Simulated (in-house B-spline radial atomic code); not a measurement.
**Cm⁴²⁺: excited configurations**

Wanted: excitation energies of Cm⁴²⁺ as differences of total energies (ΔSCF).

Method: Dirac-Hartree-Fock, average of configuration, Fermi nucleus, basis-set limit. Code: in-house B-spline radial atomic code version 1.

**1. Starting point**

| Quantity | Value |
| --- | --- |
| element | curium (Z = 96) |
| charge | +42 |
| electrons | 54 |
| configuration | [Kr] 4d10 4f8 |
| Hamiltonian | Dirac-Coulomb |
| nucleus | Fermi, rms radius 5.815 fm |

The outer shells:

[Kr] 4d10 4f8
```
[Kr] core
4d [↑↓][↑↓][↑↓][↑↓][↑↓]
4f [↑↓][↑ ][↑ ][↑ ][↑ ][↑ ][↑ ]
```

The boxes draw the filling by Hund's rule, which heavy ions in jj coupling don't follow; these runs average over all states of the configuration.

Settings of the run:

```ini
Z = 96
electrons = 54.0
configuration = [Kr] 4d10 4f8
hamiltonian = dirac
method = hf
spin_polarised = False
nucleus = fermi
rms_radius = 5.815319278795736
mass_number = 247
atomic_mass = 247.070352678
speed_of_light = 137.035999084
```

The reference is known from an earlier run: -30295.927422 hartree in all. Up to eight levels, counted from the top:

```
orbital  occupation  energy (eV)  <r> (bohr)
  3d5/2           6     -5709.42      0.1325
  4s1/2           2     -3248.94      0.2902
  4p1/2           2     -3067.29      0.2867
  4p3/2           4     -2738.68      0.3179
  4d3/2           4     -2451.68      0.3089
  4d5/2           6     -2389.33      0.3179
  4f5/2     3.42857     -2038.45      0.2933
  4f7/2     4.57143     -2020.79      0.2973
```

**2. Configuration [Kr] 4d9 4f8 8s1**

The settings differ from step 1 so:

```diff
@@ -2,3 +2,3 @@
 electrons = 54.0
-configuration = [Kr] 4d10 4f8
+configuration = [Kr] 4d9 4f8 8s1
 hamiltonian = dirac
```

Main fields of the result record, rounded:

```text
{
  "status": "converged",
  "iterations": 8,
  "energy [hartree]": {"total": -30226.7580321, "kinetic": 38076.788139, "nuclear": -75391.7706493, "coulomb": 7514.23452338, "exact_exchange": -426.010045175},
  "breit [hartree]": {"gaunt": 48.30126, "retardation": -5.029132, "frequency_dependence": -1.233285},
  "qed [hartree]": {"self_energy": 40.7935, "uehling": -10.88375, "wichmann_kroll": 0.6071399},
  "recoil [hartree]": 0.03817582,
  "total_with_corrections [hartree]": -30154.1641223,
  "orbitals [hartree, bohr; first row names the columns]": [
    ["name", "occ", "eps", "<r>"],
    ["1s1/2", 2.0, -4813.0126, 0.012807],
    ["2s1/2", 2.0, -973.01803, 0.052864],
    ["2p1/2", 2.0, -941.06344, 0.04259],
    ["2p3/2", 4.0, -766.58144, 0.053331],
    ["3s1/2", 2.0, -298.62099, 0.13729],
    ["3p1/2", 2.0, -284.15884, 0.1287],
    ["3p3/2", 4.0, -242.71894, 0.1475],
    ["3d3/2", 4.0, -220.34843, 0.12709],
    ["3d5/2", 6.0, -212.19092, 0.13259],
    ["4s1/2", 2.0, -121.25915, 0.28929],
    ["4p1/2", 2.0, -114.55656, 0.28575],
    ["4p3/2", 4.0, -102.38281, 0.31663],
    ["4d3/2", 3.6, -91.957122, 0.30719],
    ["4d5/2", 5.4, -89.641992, 0.31602],
    ["4f5/2", 3.4286, -76.790869, 0.29108],
    ["4f7/2", 4.5714, -76.132474, 0.29501],
    ["8s1/2", 1.0, -19.452732, 1.6624]
  ],
  "sum_r [bohr^k]": {"-1": 785.5371, "1": 12.0937, "2": 6.104488},
  "energy_minus_base [hartree]": 69.1693898,
  "energy_minus_base_with_corrections [hartree]": 69.1106141
}
```

Run time: 0.95 s. Hardware: 1 thread, shared host.

energy_minus_base is the energy less that of the reference run.

**3. [Kr] 4d9 4f8 6d1**

The settings differ from step 2 so:

```diff
@@ -2,3 +2,3 @@
 electrons = 54.0
-configuration = [Kr] 4d9 4f8 8s1
+configuration = [Kr] 4d9 4f8 6d1
 hamiltonian = dirac
```

Result record:

```text
{
  "status": "converged",
  "iterations": 8,
  "energy [hartree]": {"total": -30239.6984903, "kinetic": 38087.2862981, "nuclear": -75443.4037535, "coulomb": 7542.58719277, "exact_exchange": -426.168227681},
  "breit [hartree]": {"gaunt": 48.30857, "retardation": -5.031136, "frequency_dependence": -1.233449},
  "qed [hartree]": {"self_energy": 40.78177, "uehling": -10.88045, "wichmann_kroll": 0.6069669},
  "recoil [hartree]": 0.03817554,
  "total_with_corrections [hartree]": -30167.1080509,
  "orbitals [hartree, bohr; first row names the columns]": [
    ["name", "occ", "eps", "<r>"],
    ["1s1/2", 2.0, -4812.4302, 0.012807],
    ["2s1/2", 2.0, -972.4244, 0.052865],
    ["2p1/2", 2.0, -940.47261, 0.042591],
    ["2p3/2", 4.0, -765.99228, 0.053332],
    ["3s1/2", 2.0, -298.06542, 0.1373],
    ["3p1/2", 2.0, -283.60344, 0.12871],
    ["3p3/2", 4.0, -242.17159, 0.14752],
    ["3d3/2", 4.0, -219.79354, 0.1271],
    ["3d5/2", 6.0, -211.63847, 0.1326],
    ["4s1/2", 2.0, -120.75494, 0.28938],
    ["4p1/2", 2.0, -114.05609, 0.28584],
    ["4p3/2", 4.0, -101.89118, 0.31676],
    ["4d3/2", 3.6, -91.466374, 0.30732],
    ["4d5/2", 5.4, -89.153813, 0.31616],
    ["4f5/2", 3.4286, -76.292529, 0.29128],
    ["4f7/2", 4.5714, -75.635303, 0.29521],
    ["6d3/2", 0.4, -32.65787, 0.92743],
    ["6d5/2", 0.6, -32.219479, 0.94086]
  ],
  "sum_r [bohr^k]": {"-1": 786.0749, "1": 11.37074, "2": 4.013903},
  "energy_minus_base [hartree]": 56.2289316,
  "energy_minus_base_with_corrections [hartree]": 56.1666854
}
```

It took 0.94 s on 1 thread, shared host.

**4. [Kr] 4d10 4f7 6d1**

The settings differ from step 3 so:

```diff
@@ -2,3 +2,3 @@
 electrons = 54.0
-configuration = [Kr] 4d9 4f8 6d1
+configuration = [Kr] 4d10 4f7 6d1
 hamiltonian = dirac
```

Result record:

```text
{
  "status": "converged",
  "iterations": 8,
  "energy [hartree]": {"total": -30253.9115134, "kinetic": 38104.2436992, "nuclear": -75472.513253, "coulomb": 7542.48621966, "exact_exchange": -428.128179246},
  "breit [hartree]": {"gaunt": 48.37899, "retardation": -5.041273, "frequency_dependence": -1.23395},
  "qed [hartree]": {"self_energy": 40.78319, "uehling": -10.87997, "wichmann_kroll": 0.6069405},
  "recoil [hartree]": 0.03819934,
  "total_with_corrections [hartree]": -30181.2593863,
  "orbitals [hartree, bohr; first row names the columns]": [
    ["name", "occ", "eps", "<r>"],
    ["1s1/2", 2.0, -4812.1204, 0.012807],
    ["2s1/2", 2.0, -972.23768, 0.052872],
    ["2p1/2", 2.0, -940.24922, 0.042597],
    ["2p3/2", 4.0, -765.81473, 0.053342],
    ["3s1/2", 2.0, -298.17305, 0.13733],
    ["3p1/2", 2.0, -283.68854, 0.12875],
    ["3p3/2", 4.0, -242.28066, 0.14755],
    ["3d3/2", 4.0, -219.86923, 0.12699],
    ["3d5/2", 6.0, -211.72579, 0.13247],
    ["4s1/2", 2.0, -120.8982, 0.28927],
    ["4p1/2", 2.0, -114.22316, 0.28572],
    ["4p3/2", 4.0, -102.03825, 0.31657],
    ["4d3/2", 4.0, -91.500382, 0.30733],
    ["4d5/2", 6.0, -89.182005, 0.31618],
    ["4f5/2", 3.0, -76.449611, 0.29096],
    ["4f7/2", 4.0, -75.789497, 0.29489],
    ["6d3/2", 0.4, -32.669439, 0.92714],
    ["6d5/2", 0.6, -32.230912, 0.94056]
  ],
  "sum_r [bohr^k]": {"-1": 786.3781, "1": 11.3853, "2": 4.023811},
  "energy_minus_base [hartree]": 42.0159085,
  "energy_minus_base_with_corrections [hartree]": 42.0153501
}
```

It took 0.91 s on 1 thread, shared host.

**5. [Kr] 4d9 4f8 6g1**

The settings differ from step 4 so:

```diff
@@ -2,3 +2,3 @@
 electrons = 54.0
-configuration = [Kr] 4d10 4f7 6d1
+configuration = [Kr] 4d9 4f8 6g1
 hamiltonian = dirac
```

Result record:

```text
{
  "status": "converged",
  "iterations": 8,
  "energy [hartree]": {"total": -30234.1055368, "kinetic": 38081.1772, "nuclear": -75428.980397, "coulomb": 7539.84664184, "exact_exchange": -426.148981584},
  "breit [hartree]": {"gaunt": 48.28988, "retardation": -5.027939, "frequency_dependence": -1.233436},
  "qed [hartree]": {"self_energy": 40.78203, "uehling": -10.88066, "wichmann_kroll": 0.6069782},
  "recoil [hartree]": 0.03818397,
  "total_with_corrections [hartree]": -30161.5304896,
  "orbitals [hartree, bohr; first row names the columns]": [
    ["name", "occ", "eps", "<r>"],
    ["1s1/2", 2.0, -4812.5838, 0.012807],
    ["2s1/2", 2.0, -972.55858, 0.052864],
    ["2p1/2", 2.0, -940.61308, 0.042589],
    ["2p3/2", 4.0, -766.12488, 0.05333],
    ["3s1/2", 2.0, -298.12881, 0.13729],
    ["3p1/2", 2.0, -283.67319, 0.1287],
    ["3p3/2", 4.0, -242.2281, 0.1475],
    ["3d3/2", 4.0, -219.86413, 0.12708],
    ["3d5/2", 6.0, -211.70495, 0.13258],
    ["4s1/2", 2.0, -120.75947, 0.28936],
    ["4p1/2", 2.0, -114.06183, 0.28581],
    ["4p3/2", 4.0, -101.89517, 0.31673],
    ["4d3/2", 3.6, -91.471045, 0.30731],
    ["4d5/2", 5.4, -89.157777, 0.31615],
    ["4f5/2", 3.4286, -76.303769, 0.29123],
    ["4f7/2", 4.5714, -75.645824, 0.29517],
    ["6g7/2", 0.44444, -26.820636, 0.95724],
    ["6g9/2", 0.55556, -26.785877, 0.95938]
  ],
  "sum_r [bohr^k]": {"-1": 785.9247, "1": 11.39261, "2": 4.074109},
  "energy_minus_base [hartree]": 61.8218852,
  "energy_minus_base_with_corrections [hartree]": 61.7442468
}
```

Run time: 1.1 s. Hardware: 1 thread, shared host.

**6. Configuration [Kr] 4d9 4f8 8d1**

The settings differ from step 5 so:

```diff
@@ -2,3 +2,3 @@
 electrons = 54.0
-configuration = [Kr] 4d9 4f8 6g1
+configuration = [Kr] 4d9 4f8 8d1
 hamiltonian = dirac
```

Result record:

```text
{
  "status": "converged",
  "iterations": 8,
  "energy [hartree]": {"total": -30224.38615, "kinetic": 38071.7490446, "nuclear": -75381.8086162, "coulomb": 7511.66152373, "exact_exchange": -425.988102074},
  "breit [hartree]": {"gaunt": 48.2968, "retardation": -5.028944, "frequency_dependence": -1.233492},
  "qed [hartree]": {"self_energy": 40.78222, "uehling": -10.88062, "wichmann_kroll": 0.6069765},
  "recoil [hartree]": 0.0381621,
  "total_with_corrections [hartree]": -30151.8050545,
  "orbitals [hartree, bohr; first row names the columns]": [
    ["name", "occ", "eps", "<r>"],
    ["1s1/2", 2.0, -4813.0749, 0.012807],
    ["2s1/2", 2.0, -973.06022, 0.052864],
    ["2p1/2", 2.0, -941.11152, 0.04259],
    ["2p3/2", 4.0, -766.62725, 0.053331],
    ["3s1/2", 2.0, -298.66361, 0.13729],
    ["3p1/2", 2.0, -284.205, 0.1287],
    ["3p3/2", 4.0, -242.76578, 0.1475],
    ["3d3/2", 4.0, -220.39525, 0.12709],
    ["3d5/2", 6.0, -212.23796, 0.13259],
    ["4s1/2", 2.0, -121.30339, 0.28931],
    ["4p1/2", 2.0, -114.60503, 0.28575],
    ["4p3/2", 4.0, -102.43127, 0.31663],
    ["4d3/2", 3.6, -92.007295, 0.30719],
    ["4d5/2", 5.4, -89.692156, 0.31601],
    ["4f5/2", 3.4286, -76.840551, 0.29108],
    ["4f7/2", 4.5714, -76.182182, 0.29501],
    ["8d3/2", 0.4, -17.180497, 1.814],
    ["8d5/2", 0.6, -17.014432, 1.8323]
  ],
  "sum_r [bohr^k]": {"-1": 785.4333, "1": 12.25627, "2": 6.755746},
  "energy_minus_base [hartree]": 71.5412719,
  "energy_minus_base_with_corrections [hartree]": 71.4696819
}
```

It took 0.99 s on 1 thread, shared host.

**7. All configurations in order**

| net move | configuration | energy above the reference (eV) | with Breit, QED, recoil (eV) | largest <r> (bohr) |
| --- | --- | --- | --- | --- |
| 4f → 6d | [Kr] 4d10 4f7 6d1 | 1143.31 | 1143.30 | 0.941 |
| 4d → 6d | [Kr] 4d9 4f8 6d1 | 1530.07 | 1528.37 | 0.941 |
| 4d → 6g | [Kr] 4d9 4f8 6g1 | 1682.26 | 1680.15 | 0.959 |
| 4d → 8s | [Kr] 4d9 4f8 8s1 | 1882.19 | 1880.60 | 1.66 |
| 4d → 8d | [Kr] 4d9 4f8 8d1 | 1946.74 | 1944.79 | 1.83 |

Quantum defects of the promoted electron, δ = n − ζ/√(−2ε) with ζ = 43 and ε its orbital energy in hartree:

| promotion | δ |
| --- | --- |
| 4f → 6d | 0.659 |
| 4d → 6d | 0.658 |
| 4d → 6g | 0.127 |
| 4d → 8s | 1.106 |
| 4d → 8d | 0.643 |

**Reading.** The lowest of them is 4f → 6d at 1143.31 eV and the highest 4d → 8d at 1946.74 eV. Two partly filled shells share a symmetry and can mix in the average, which may lower the energy, for: 4d → 6d; 4d → 8d. These are averages over configurations, without correlation, not spectroscopic levels.
